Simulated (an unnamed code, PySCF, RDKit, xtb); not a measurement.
# C2H6BeFSi+: a search for the lowest isomer, part 3 of 3

Given the formula C2H6BeFSi+ (charge +1) and nothing else, which arrangement of the atoms is the most stable in the gas at 600 K, and what are its properties?

xtb, the unnamed code and PySCF; isolated molecules.

### Step 16. NMR shieldings (GIAO PBE0/pcSseg-1)

An in-house driver calls PySCF's response routines at GIAO PBE0/pcSseg-1; it has no typed input.

What it wrote:

```text
coarse grid: 9664 points
cycle   1  E = -483.2049033513  dE =  4.879e-01  |g| = 7.077e-01  |ddm| = 2.865e+00
cycle   2  E = -483.0731886755  dE =  1.317e-01  |g| = 1.166e+00  |ddm| = 1.134e+00
cycle   3  E = -483.3074211222  dE = -2.342e-01  |g| = 1.199e-01  |ddm| = 6.612e-01
cycle   4  E = -483.3101218908  dE = -2.701e-03  |g| = 3.712e-02  |ddm| = 1.105e-01
cycle   5  E = -483.3104398662  dE = -3.180e-04  |g| = 8.414e-03  |ddm| = 3.044e-02
cycle   6  E = -483.3104581368  dE = -1.827e-05  |g| = 2.180e-03  |ddm| = 8.829e-03
cycle   7  E = -483.3104592574  dE = -1.121e-06  |g| = 6.650e-04  |ddm| = 2.008e-03
final grid: 89208 points
cycle   8  E = -483.3359778526  dE = -6.302e-05  |g| = 7.094e-03  |ddm| = 1.554e-02
cycle   9  E = -483.3359728714  dE =  4.981e-06  |g| = 8.536e-03  |ddm| = 9.946e-03
cycle  10  E = -483.3359892581  dE = -1.639e-05  |g| = 6.942e-04  |ddm| = 5.523e-03
cycle  11  E = -483.3359893187  dE = -6.057e-08  |g| = 2.886e-04  |ddm| = 4.868e-04
cycle  12  E = -483.3359893327  dE = -1.404e-08  |g| = 5.756e-05  |ddm| = 1.823e-04
cycle  13  E = -483.3359893333  dE = -5.627e-10  |g| = 2.047e-05  |ddm| = 6.133e-05
converged SCF energy = -483.3359893333

GIAO shielding tensors (ppm)
atom      isotropic    diamagn.    paramagn.     s11        s22        s33       span
  0 C      158.600     265.244    -106.644     88.470    184.582    202.747    114.277
  1 C      171.622     256.124     -84.502    139.327    185.229    190.310     50.983
  2 Be     102.123     144.394     -42.272     72.415     73.072    160.882     88.467
  3 F      299.188     471.750    -172.562    207.725    210.881    478.957    271.232
  4 Si      12.745     880.603    -867.858   -273.796      7.050    304.981    578.778
  5 H       28.603      35.336      -6.733     24.622     26.719     34.468      9.846
  6 H       28.568      29.635      -1.067     24.462     26.044     35.198     10.737
  7 H       23.665      25.542      -1.878     21.831     22.390     26.772      4.941
  8 H       29.236      25.020       4.216     25.557     25.889     36.264     10.707
  9 H       28.955      32.513      -3.559     24.727     27.633     34.504      9.777
 10 H       29.218      25.192       4.026     25.455     25.652     36.547     11.093
```

Isotropic shieldings, averaged over atoms that the bond graph makes equivalent (absolute, not shifts):

```
       atoms  shielding (ppm)
          C1            158.6
          C2            171.6
         Be3            102.1
          F4            299.2
         Si5             12.7
      H6, H7            28.59
          H8            23.66
H9, H10, H11            29.14
```

### Step 17. One electron fewer at the same geometry (PBE0/def2-TZVPD)

input.yaml reads:

```yaml
crystal:
  periodic: [false, false, false]
  atoms:
    - {symbol: C, position_ang: [0.197827, -0.269379, -1.420359]}
    - {symbol: C, position_ang: [-1.225332, -3.045799, -0.610506]}
    - {symbol: Be, position_ang: [1.896711, -0.344289, -1.121180]}
    - {symbol: F, position_ang: [3.228511, -0.477666, -0.883915]}
    - {symbol: Si, position_ang: [-0.514617, -1.860343, -1.827612]}
    - {symbol: H, position_ang: [-0.205027, 0.170017, -0.498095]}
    - {symbol: H, position_ang: [0.138456, 0.439743, -2.258291]}
    - {symbol: H, position_ang: [-0.443482, -2.291967, -3.237396]}
    - {symbol: H, position_ang: [-0.684029, -4.001465, -0.659910]}
    - {symbol: H, position_ang: [-1.206124, -2.669393, 0.416039]}
    - {symbol: H, position_ang: [-2.265979, -3.269667, -0.888409]}
basis:
  gaussian:
    orbitals: def2-TZVPD
total_charge: 2
magnetization:
  spin_polarized: true
  initial_magnetization: 1
hamiltonian:
  xc: pbe0
```

Launch:

```console
$ dft run input.yaml --threads 2 --pin off --max-ram 4350MiB --events-out events.jsonl --progress --plain --runs-dir runs
```

What it wrote, shortened:

```text
Warning: RAYON_NUM_THREADS=2 ignored (pool sized by the plan → 2); use --threads N
[... 2 set-up lines as earlier in the session ...]
[...]
1304 factors; their error is unknown
[...]
mean field -13138.78438846 eV, -482.8414204879 hartree, gradient 2.3e-5 eV, S^2 0.759639; 8 other end points of the search recorded, 0 dependent functions left out
reference -13138.78443845 eV, -482.8414223251 hartree; 22, 21 occupied and 211, 212 virtual orbitals, 1304 factors
Total energy: -13138.78443845 eV, -482.8414223251 hartree
```

Wall time 15 s (2 threads of Intel Xeon 6975P-C (Granite Rapids), shared host); peak memory 0.79 GiB.

Difference from the parent: 16.90 eV.

### Step 18. One electron more at the same geometry (PBE0/def2-TZVPD)

input.yaml reads:

```yaml
crystal:
  periodic: [false, false, false]
  atoms:
    - symbol: C
      position_ang: [0.197827, -0.269379, -1.420359]
    - symbol: C
      position_ang: [-1.225332, -3.045799, -0.610506]
    - symbol: Be
      position_ang: [1.896711, -0.344289, -1.121180]
    - symbol: F
      position_ang: [3.228511, -0.477666, -0.883915]
    - symbol: Si
      position_ang: [-0.514617, -1.860343, -1.827612]
    - symbol: H
      position_ang: [-0.205027, 0.170017, -0.498095]
    - symbol: H
      position_ang: [0.138456, 0.439743, -2.258291]
    - symbol: H
      position_ang: [-0.443482, -2.291967, -3.237396]
    - symbol: H
      position_ang: [-0.684029, -4.001465, -0.659910]
    - symbol: H
      position_ang: [-1.206124, -2.669393, 0.416039]
    - symbol: H
      position_ang: [-2.265979, -3.269667, -0.888409]
basis:
  gaussian:
    orbitals: def2-TZVPD
total_charge: 0
magnetization:
  spin_polarized: true
  initial_magnetization: 1
hamiltonian:
  xc: {name: PBE0}
scf:
  lower_state_search: "off"
```

Launch:

```console
$ dft run input.yaml --threads 2 --pin off --max-ram 4350MiB --events-out events.jsonl --progress --plain --runs-dir runs
```

What it wrote, shortened:

```text
Warning: RAYON_NUM_THREADS=2 ignored (pool sized by the plan → 2); use --threads N
[... 2 set-up lines as earlier in the session ...]
[...]
1304 factors; their error is unknown
[...]
mean field -13161.66267990 eV, -483.6821821909 hartree, gradient 9.4e-6 eV, S^2 0.756722; 0 other end points of the search recorded, 0 dependent functions left out
reference -13161.66273737 eV, -483.6821843028 hartree; 23, 22 occupied and 210, 211 virtual orbitals, 1304 factors
Total energy: -13161.66273737 eV, -483.6821843028 hartree
Checks for a lower state left out: stability, starts, cluster_reference, orbital_swaps, neighbouring_geometries, increment
```

Wall time 3.6 s (2 threads of Intel Xeon 6975P-C (Granite Rapids), shared host); peak memory 0.68 GiB.

Parent less the species with the added electron: 5.98 eV.

### Step 19. The triplet at the same geometry (PBE0/def2-TZVPD)

Changes to input.yaml since step 18:

```diff
@@ -1 +1,3 @@
+basis:
+  gaussian: {orbitals: def2-TZVPD}
 crystal:
@@ -25,12 +27,4 @@
       position_ang: [-2.265979, -3.269667, -0.888409]
-basis:
-  gaussian:
-    orbitals: def2-TZVPD
-total_charge: 0
-magnetization:
-  spin_polarized: true
-  initial_magnetization: 1
-hamiltonian:
-  xc: {name: PBE0}
-scf:
-  lower_state_search: "off"
+total_charge: 1
+magnetization: {spin_polarized: true, initial_magnetization: 2}
+hamiltonian: {xc: {name: PBE0}}
```

Launch:

```console
$ dft run input.yaml --threads 2 --pin off --max-ram 4350MiB --events-out events.jsonl --progress --plain --runs-dir runs
```

What it wrote, shortened:

```text
Warning: RAYON_NUM_THREADS=2 ignored (pool sized by the plan → 2); use --threads N
[... 2 set-up lines as earlier in the session ...]
[...]
1304 factors; their error is unknown
[...]
mean field -13150.82121717 eV, -483.2837657842 hartree, gradient 1.8e-5 eV, S^2 2.008498; 5 other end points of the search recorded, 0 dependent functions left out
reference -13150.82126747 eV, -483.2837676325 hartree; 23, 21 occupied and 210, 212 virtual orbitals, 1304 factors
Total energy: -13150.82126747 eV, -483.2837676325 hartree
```

Run time: 12 s. Hardware: 2 threads of Intel Xeon 6975P-C (Granite Rapids), shared host; peak memory 0.77 GiB.

It lies 4.87 eV above the singlet.

### Step 20. Outcome

This closing draws on all 3 parts.

| quantity | value |
| --- | --- |
| lowest structure found | C[SiH+][CH2][Be][F], singlet, C1 |
| next finalist | C[Si+](C)[Be][F], singlet, 6.4 kcal/mol higher in G |
| share at equilibrium, among the finalists | 99.5 % |
| funnel | 166 starts, 90 minima at GFN2-xTB, 19 screening runs, 3 relaxed, 2 ranked |
| harmonic wavenumbers, lowest and highest (B3LYP/6-31G*) | 56 and 3158 cm⁻¹ |
| rotational constants, same geometry | 0.2809, 0.05289, 0.0486 cm⁻¹ |
| HOMO energy (PBE0/def2-TZVPD) | -14.76 eV |
| LUMO energy (PBE0/def2-TZVPD) | -7.80 eV |
| HOMO–LUMO gap (PBE0/def2-TZVPD) | 6.96 eV |
| lowest excitation (TD-PBE0/def2-SVPD) | 5.71 eV (f = 0.029) |
| strongest of the states computed, same level | 6.52 eV (f = 0.103) |
| lowest triplet excitation, same level, Tamm-Dancoff | 4.78 eV |
| vertical ionisation energy | 16.90 eV |
| vertical recombination energy (electron added) | 5.98 eV |
| vertical triplet less singlet | +4.87 eV |

The search ends on `C[SiH+][CH2][Be][F]`. Among the finalists first place is clear (6.4 kcal/mol); structures outside the list aren't covered. r2SCAN-D4/def2-SVP, B3LYP/6-31G*, HF/def2-SVP and MP2/def2-SVP already put its bonding pattern lowest among the structures in one piece; GFN2-xTB favours the singlet [BeH][Si+](F)CC (c443a, not a finalist); HF/STO-3G favours the singlet C[Si+](C)[Be][F]. 8 minima inside the window were never screened. Lowest found is not proven lowest: the search is finite, and each finalist counts with one conformer. Patterns outside the rules of the enumeration were met only by chance.
